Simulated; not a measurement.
# C2H5NO (Acetaldoxime): revPBE/def2-SVP

What is the electronic atomisation energy of C2H5NO (Acetaldoxime) at revPBE/def2-SVP? 

The results are computed with an electronic-structure code.

73 further runs of the same task are left out: 73 set aside as unsound or not needed.

## 1. The molecule

The species is C2H5NO (9 atoms), meant as a singlet with charge 0. SMILES: `C/C=N/O`. The shape is that of a PBE0-D4/def2-TZVP optimisation. This is one conformer, not always the lowest.

Bond lengths: C1–C2 1.484 Å, C2–N3 1.265 Å, N3–O4 1.386 Å, C1–H5 1.094 Å, C1–H6 1.090 Å, C1–H7 1.094 Å, C2–H8 1.092 Å, O4–H9 0.961 Å. Some angles: C1–C2–N3 120.1°, C2–N3–O4 111.8°, C1–C2–H8 119.8°, N3–C2–H8 120.1°, C2–C1–H5 110.7°, C2–C1–H6 110.4°, C2–C1–H7 110.7°, N3–O4–H9 102.9°, H5–C1–H6 109.0°, H5–C1–H7 107.0°.

## 2. A single-point energy at revPBE/def2-SVP

molecule.yaml reads:

```yaml
crystal:
  periodic: [false, false, false]
  atoms:
    - {symbol: C, position_ang: [-0.999280, 0.587920, 0.688160]}
    - {symbol: C, position_ang: [-0.158930, -0.219510, -0.230580]}
    - {symbol: N, position_ang: [1.101880, -0.122630, -0.187900]}
    - {symbol: O, position_ang: [1.712900, -0.949740, -1.116540]}
    - {symbol: H, position_ang: [-1.619700, -0.060530, 1.313900]}
    - {symbol: H, position_ang: [-0.373670, 1.207730, 1.329990]}
    - {symbol: H, position_ang: [-1.679180, 1.232480, 0.123170]}
    - {symbol: H, position_ang: [-0.631750, -0.898110, -0.944170]}
    - {symbol: H, position_ang: [2.647720, -0.777630, -0.976020]}
basis:
  gaussian: {orbitals: def2-SVP}
hamiltonian: {xc: {name: revPBE}}
accuracy: high
output: {orbitals: {seedname: orbitals}}
```

The run is started by

```sh
$ dft run molecule.yaml --threads 1 --pin off --max-ram 3480MiB --events-out events.jsonl --progress --plain --runs-dir runs
```

Standard output:

```text
Warning: RAYON_NUM_THREADS=1 ignored (pool sized by the plan → 1); use --threads N
Functional definition: revPBE
  name "revPBE"
  parameter kappa = 1.245
  parameter beta = 0.06672455060314922
  exchange = pbe_x(kappa = kappa, mu = beta*pi^2/3)
  correlation = pbe_c(beta = beta)
1952 factors; integrals over basis functions are off by at most 3.4e-9 eV
mean field evaluation 1: about -5677.9906 eV, gradient 5.4e1 eV
mean field evaluation 2: about -5672.6620 eV, gradient 7.0e1 eV
mean field evaluation 4: about -5684.8583 eV, gradient 8.1e0 eV
mean field evaluation 8: about -5685.0038 eV, gradient 1.2e-1 eV
mean field evaluation 16: about -5685.0038 eV, gradient 3.7e-6 eV
mean field -5685.00378506 eV, -208.9200356669 hartree, gradient 4.5e-8 eV, S^2 0.000000; 0 other end points of the search recorded, 0 dependent functions left out
reference -5685.00378900 eV, -208.9200358117 hartree; 16, 16 occupied and 65, 65 virtual orbitals, 1952 factors
Total energy: -5685.00378900 eV, -208.9200358117 hartree
```

It took 4.8 s on 1 thread of Arm Neoverse V1, shared host; peak memory 0.2 GiB.

## 3. The C atom, same level

input.yaml reads:

```yaml
crystal:
  periodic: [false, false, false]
  atoms:
    - {symbol: C, position_ang: [0.000000, 0.000000, 0.000000]}
basis:
  gaussian:
    orbitals: def2-SVP
magnetization:
  spin_polarized: true
  initial_magnetization: 2
hamiltonian:
  xc: {name: revPBE}
accuracy: high
```

The run is started by

```sh
$ dft run input.yaml --threads 1 --pin off --max-ram 3480MiB --events-out events.jsonl --progress --plain --runs-dir runs
```

Standard output, cut to the lines that bear on the results:

```text
Warning: RAYON_NUM_THREADS=1 ignored (pool sized by the plan → 1); use --threads N
[... 6 set-up lines as earlier in the session ...]
95 factors; integrals over basis functions are off by at most 1.9e-9 eV
mean field evaluation 1: about -1028.4691 eV, gradient 4.6e0 eV
mean field evaluation 2: about -1028.5735 eV, gradient 2.4e0 eV
mean field evaluation 4: about -1028.6184 eV, gradient 2.7e-1 eV
mean field evaluation 8: about -1028.6187 eV, gradient 4.3e-5 eV
mean field evaluation 16: about -1028.6187 eV, gradient 5.5e-2 eV
mean field evaluation 32: about -1028.6187 eV, gradient 4.5e-8 eV
mean field -1028.61867590 eV, -37.8010391166 hartree, gradient 4.5e-8 eV, S^2 2.002075; 2 other end points of the search recorded, 0 dependent functions left out
reference -1028.61867781 eV, -37.8010391868 hartree; 4, 2 occupied and 10, 12 virtual orbitals, 95 factors
Total energy: -1028.61867781 eV, -37.8010391868 hartree
```

Run time: 0.48 s. Hardware: 1 thread of Arm Neoverse V1, shared host.

## 4. The H atom, same level

in.yaml reads:

```yaml
crystal:
  periodic: [false, false, false]
  atoms:
    - {symbol: H, position_ang: [0.000000, 0.000000, 0.000000]}
basis:
  gaussian:
    orbitals: def2-SVP
magnetization:
  spin_polarized: true
  initial_magnetization: 1
hamiltonian:
  xc: {name: revPBE}
accuracy: high
```

Run the same way, it converges to -0.50319 Eh (log not shown).

## 5. The N atom at the same level

input.yaml reads:

```yaml
crystal:
  periodic: [false, false, false]
  atoms:
    - {symbol: N, position_ang: [0.000000, 0.000000, 0.000000]}
basis:
  gaussian:
    orbitals: def2-SVP
magnetization:
  spin_polarized: true
  initial_magnetization: 3
hamiltonian:
  xc: {name: revPBE}
accuracy: high
```

Run the same way, it converges to -54.52246 Eh (log not shown).

## 6. The O atom at the same level

run.yaml reads:

```yaml
crystal:
  periodic: [false, false, false]
  atoms:
    - symbol: O
      position_ang: [0.000000, 0.000000, 0.000000]
basis:
  gaussian:
    orbitals: def2-SVP
total_charge: 0
magnetization:
  spin_polarized: true
  initial_magnetization: 2
hamiltonian:
  xc: {name: revPBE}
accuracy: high
```

Run the same way, it converges to -74.97644 Eh (log not shown).

## 7. Results

Level: revPBE/def2-SVP.

| quantity | value |
| --- | --- |
| molecule: total energy | -208.92004 Eh |
| molecule: HOMO energy | -5.68 eV |
| molecule: LUMO energy | -0.56 eV |
| molecule: HOMO–LUMO gap | 5.12 eV |
| C atom: total energy | -37.80104 Eh |
| C atom: ⟨S²⟩ | 2.002 |
| H atom: total energy | -0.50319 Eh |
| H atom: ⟨S²⟩ | 0.750 |
| N atom: total energy | -54.52246 Eh |
| N atom: ⟨S²⟩ | 3.752 |
| O atom: total energy | -74.97644 Eh |
| O atom: ⟨S²⟩ | 2.002 |
| electronic atomisation energy | 35.459 eV |

What this shows: Taking the molecule apart into free atoms costs 35.46 eV (3421 kJ/mol), before zero-point energy and without spin-orbit coupling.
